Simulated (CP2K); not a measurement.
# GFN2-xTB run of GeH2Cl2 (dichlorogermane)

What is the energy difference between two shapes of GeH2Cl2 (dichlorogermane) at GFN2-xTB? 

The calculation is run with CP2K 2026.2.

**1. Starting point**

GeH2Cl2 has 5 atoms, charge 0, and is taken as a singlet. SMILES: `[Cl][GeH2][Cl]`. The shape is that of a PBE0-D4/def2-TZVP optimisation.

Bond lengths: Cl1–Ge2 2.140 Å, Ge2–Cl3 2.140 Å, Ge2–H4 1.528 Å, Ge2–H5 1.528 Å. Angles: Cl1–Ge2–Cl3 108.2°, Cl1–Ge2–H4 108.2°, Cl1–Ge2–H5 108.2°, Cl3–Ge2–H4 108.2°, Cl3–Ge2–H5 108.2°, H4–Ge2–H5 115.8°.

**2. Energy and forces at GFN2-xTB**

Contents of molecule.xyz:

```xyz
5

Cl    -1.771500    -0.157700     0.977200
Ge     0.027400     0.080300    -0.156400
Cl     1.579400    -1.030200     0.811000
H     -0.198900    -0.525000    -1.541400
H      0.413600     1.558900    -0.131900
```

Contents of qs.inp:

```
&GLOBAL
 PROJECT qs
 RUN_TYPE ENERGY_FORCE
 PRINT_LEVEL MEDIUM
&END GLOBAL
&FORCE_EVAL
 METHOD QS
 &DFT
  &QS
   METHOD XTB
   EPS_DEFAULT 1.0E-10
   &XTB
    GFN_TYPE TBLITE
    &TBLITE
     METHOD GFN2
    &END TBLITE
    CHECK_ATOMIC_CHARGES F
   &END XTB
  &END QS
  &POISSON
   PERIODIC NONE
   POISSON_SOLVER ANALYTIC
  &END POISSON
  &SCF
   SCF_GUESS ATOMIC
   EPS_SCF 1.0E-07
   MAX_SCF 150
   ADDED_MOS 4
   &DIAGONALIZATION
    ALGORITHM STANDARD
   &END DIAGONALIZATION
   &MIXING
    METHOD DIRECT_P_MIXING
    ALPHA 0.4
   &END MIXING
  &END SCF
  &PRINT
   &MOMENTS
    PERIODIC F
    REFERENCE COM
    MAX_MOMENT 1
   &END MOMENTS
   &MO ON
    ENERGIES T
    OCCUPATION_NUMBERS T
    NDIGITS 6
    &EACH
     QS_SCF 0
    &END EACH
    ADD_LAST NUMERIC
   &END MO
   &HIRSHFELD OFF
   &END HIRSHFELD
  &END PRINT
 &END DFT
 &SUBSYS
  &CELL
   ABC 19.4 18.6 18.5
   PERIODIC NONE
  &END CELL
  &TOPOLOGY
   COORD_FILE_NAME molecule.xyz
   COORD_FILE_FORMAT XYZ
   &CENTER_COORDINATES
   &END CENTER_COORDINATES
  &END TOPOLOGY
 &END SUBSYS
 &PRINT
  &FORCES ON
  &END FORCES
 &END PRINT
&END FORCE_EVAL
```

Launch:

```sh
$ OMP_NUM_THREADS=1 cp2k.psmp qs.inp > qs.out
```

The log of the run:

```text
CP2K| version string:                                       CP2K version 2026.2
[...]
 GLOBAL| Method name                                                        CP2K
[...]
 GLOBAL| Run type                                                   ENERGY_FORCE
[...]
                             - Atoms:                                          5
[...]
                             - Spherical basis functions:                     29
[...]
 Number of electrons:                                                         20
[...]
  *** SCF run converged in    16 steps ***
[...]
  Fermi energy:                                                -0.21130185034616
[...]
 TB_DIPOLE| Moment [Debye]          0.19347660       1.05692232      -1.64687436
 TB_DIPOLE| Derivative [a.u.]       0.00000000       0.00000000       0.00000000
[...]
 ENERGY| Total FORCE_EVAL ( QS ) energy [hartree]            -12.140543228932847
 FORCES| Atomic forces [hartree/bohr]
 FORCES|   Atom     x               y               z               |f|
 FORCES|      1  8.08505389E-03  8.33114692E-04 -4.74560885E-03   9.41185316E-03
 FORCES|      2 -9.64322292E-04 -5.27913000E-03  8.24608660E-03   9.83855047E-03
 FORCES|      3 -7.05939789E-03  4.77724760E-03 -3.99541643E-03   9.41384861E-03
 FORCES|      4  1.12947930E-03  3.78264130E-03  2.91376799E-03   4.90654079E-03
 FORCES|      5 -1.19081301E-03 -4.11387359E-03 -2.41882932E-03   4.91861025E-03
 FORCES| Sum    -9.54097912E-18 -5.29090660E-17  3.03576608E-18
 FORCES| Total atomic force                                       5.38480773E-17
[...]
```

It took 1 s on 1 thread of Intel Xeon 6975P-C (Granite Rapids), shared host; peak memory 0.19 GiB.

**3. The distorted shape**

Contents of molecule.xyz:

```xyz
5

Cl    -1.756238    -0.159206     0.974140
Ge     0.026331     0.101343    -0.135027
Cl     1.543215    -0.986990     0.851044
H     -0.230022    -0.548498    -1.531916
H      0.401198     1.555926    -0.093091
```

Contents of molecule.inp:

```
&GLOBAL
    PROJECT molecule
    RUN_TYPE ENERGY_FORCE
    PRINT_LEVEL MEDIUM
&END
&FORCE_EVAL
    METHOD Quickstep
    &DFT
        CHARGE 0
        MULTIPLICITY 1
        &QS
            METHOD XTB
            EPS_DEFAULT 1.0E-10
            &XTB
                GFN_TYPE TBLITE
                &TBLITE
                    METHOD GFN2
                &END
                CHECK_ATOMIC_CHARGES F
            &END
        &END
        &POISSON
            PERIODIC NONE
            POISSON_SOLVER ANALYTIC
        &END
        &SCF
            SCF_GUESS ATOMIC
            EPS_SCF 1.0E-07
            MAX_SCF 150
            ADDED_MOS 4
            &DIAGONALIZATION
                ALGORITHM STANDARD
            &END
            &MIXING
                METHOD DIRECT_P_MIXING
                ALPHA 0.4
            &END
        &END
        ! extra output
        &PRINT
            &MOMENTS
                PERIODIC F
                REFERENCE COM
                MAX_MOMENT 1
            &END
            &MO ON
                ENERGIES T
                OCCUPATION_NUMBERS T
                NDIGITS 6
                &EACH
                    QS_SCF 0
                &END
                ADD_LAST NUMERIC
            &END
            &HIRSHFELD OFF
            &END
        &END
    &END
    ! atoms, cell and kinds
    &SUBSYS
        &CELL
            ABC [angstrom] 19.3 18.5 18.5
            PERIODIC NONE
        &END
        &TOPOLOGY
            COORD_FILE_NAME molecule.xyz
            COORD_FILE_FORMAT XYZ
            &CENTER_COORDINATES
            &END
        &END
    &END
    ! extra output
    &PRINT
        &FORCES ON
        &END
    &END
&END
```

Launch:

```sh
$ OMP_NUM_THREADS=1 cp2k.psmp -i molecule.inp -o molecule.out
```

The log of the run:

```text
CP2K| version string:                                       CP2K version 2026.2
[...]
 GLOBAL| Method name                                                        CP2K
[...]
 GLOBAL| Run type                                                   ENERGY_FORCE
[...]
                             - Atoms:                                          5
[...]
                             - Spherical basis functions:                     29
[...]
 Number of electrons:                                                         20
[...]
  *** SCF run converged in    18 steps ***
[...]
  Fermi energy:                                                -0.19698163548897
[...]
 TB_DIPOLE| Moment [Debye]          0.27448788       1.09636766      -1.55461481
 TB_DIPOLE| Derivative [a.u.]       0.00000000       0.00000000       0.00000000
[...]
 ENERGY| Total FORCE_EVAL ( QS ) energy [hartree]            -12.140335963938528
 FORCES| Atomic forces [hartree/bohr]
 FORCES|   Atom     x               y               z               |f|
 FORCES|      1  2.55687885E-03  8.66381905E-04 -1.28232902E-03   2.98874803E-03
 FORCES|      2 -4.73842570E-03 -1.19355101E-02 -1.61867791E-03   1.29433070E-02
 FORCES|      3 -1.62048094E-03  1.24525523E-03 -1.66324042E-03   2.63495498E-03
 FORCES|      4  3.59209734E-03  7.85568797E-03  8.30890416E-03   1.19855282E-02
 FORCES|      5  2.09930444E-04  1.96818495E-03 -3.74465681E-03   4.23559647E-03
 FORCES| Sum    -1.01915004E-17 -4.11996826E-17  2.38524478E-17
 FORCES| Total atomic force                                       4.86849031E-17
[...]
```

Run time: 0.89 s. Hardware: 1 thread of Intel Xeon 6975P-C (Granite Rapids), shared host; peak memory 0.19 GiB.

**4. Summary of results**

Level: GFN2-xTB.

| quantity | value |
| --- | --- |
| first shape: total energy | -12.14054 Eh |
| first shape: dipole moment (from atomic charges alone) | 1.97 D |
| first shape: HOMO energy | -11.91 eV |
| first shape: LUMO energy | -4.85 eV |
| first shape: HOMO–LUMO gap | 7.05 eV |
| first shape: largest force on an atom | 0.506 eV/Å |
| distorted shape: total energy | -12.14034 Eh |
| distorted shape: dipole moment (from atomic charges alone) | 1.92 D |
| distorted shape: HOMO energy | -11.91 eV |
| distorted shape: LUMO energy | -4.46 eV |
| distorted shape: HOMO–LUMO gap | 7.45 eV |
| distorted shape: largest force on an atom | 0.666 eV/Å |
| energy change with the atoms displaced | 0.006 eV |

**Reading.** With the atoms displaced the energy rises by 0.01 eV (0.1 kcal/mol). The first shape isn't relaxed at this level, so the change isn't measured from a minimum. The largest force (first shape) is 0.51 eV/Å: the shape isn't a stationary point for this species at this level. The dipole (first shape) comes from point charges on the atoms alone, without atomic dipoles, so it is partial. The dipole (distorted shape) comes from point charges on the atoms alone, without atomic dipoles, so it is partial.
